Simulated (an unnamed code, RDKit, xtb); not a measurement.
# C2H10OSSi3: which of the isomers drawn lies lowest?

A sample of isomers of C2H10OSSi3 is drawn. Aim: find which of them has the lowest free energy at 298.15 K, then its properties. The sample is small against all isomers, and the most stable one of this formula need not be in it.

The funnel: GFN2-xTB relaxations, single points with a density functional, relaxations at B3LYP-D3(BJ)/def2-SVP, harmonic vibrations (at GFN2-xTB), and a last energy at a higher level. All values are calculated.

## (1) Candidates

Isomers were taken from a list of plausible structures; this is a sample, not all of them. That gives 8 candidates.

```
label                          SMILES     spin
 c017      C=C[Si@@H](O[SiH3])[SiH2]S  singlet
 c108   CS[C@@H]1[SiH2]O[SiH2][SiH2]1  singlet
 c115         C=C[SiH2]S[SiH2]O[SiH3]  singlet
 c227    C[Si@@H](S[SiH3])C(=O)[SiH3]  singlet
 c302    CC(=O)[Si@@H]([SiH3])S[SiH3]  singlet
 c326       CC(=S)[SiH2][SiH2]O[SiH3]  singlet
 c422         C=CS[SiH2][SiH2]O[SiH3]  singlet
 c770  CS[C@@H]1[SiH2][SiH2][Si@@H]1O  singlet
```

Candidates are built by distance geometry, with a force field where one applies, in up to four conformers (letters a to d).

Q: Predict the outcome of this search (final energies at CCSD(T)/def2-SVP + MP2/def2-TZVPP - MP2/def2-SVP).

| quantity | value |
| --- | --- |
| lowest structure found | C=C[SiH2]S[SiH2]O[SiH3], singlet |
| next finalist | C=C[Si@@H](O[SiH3])[SiH2]S, singlet, 18.1 kcal/mol higher in G |
| share at equilibrium, among the finalists | 100.0 % |

`C=C[SiH2]S[SiH2]O[SiH3]` comes out lowest. The margin of 18.1 kcal/mol over the next finalist is beyond the usual error of the last level; it says nothing of structures that weren't ranked. GFN2-xTB, HF/STO-3G, r2SCAN-D4/def2-SVP, B3LYP-D3(BJ)/def2-SVP, HF/def2-SVP and MP2/def2-SVP already put its bonding pattern lowest among the structures in one piece. 6 minima inside the window were never screened. The search is not exhaustive (a finite list of starts, one conformer a finalist), so a lower isomer can't be ruled out. Only 8 drawn patterns were tried, so whole families of isomers are missing, and the result ranks this sample alone.
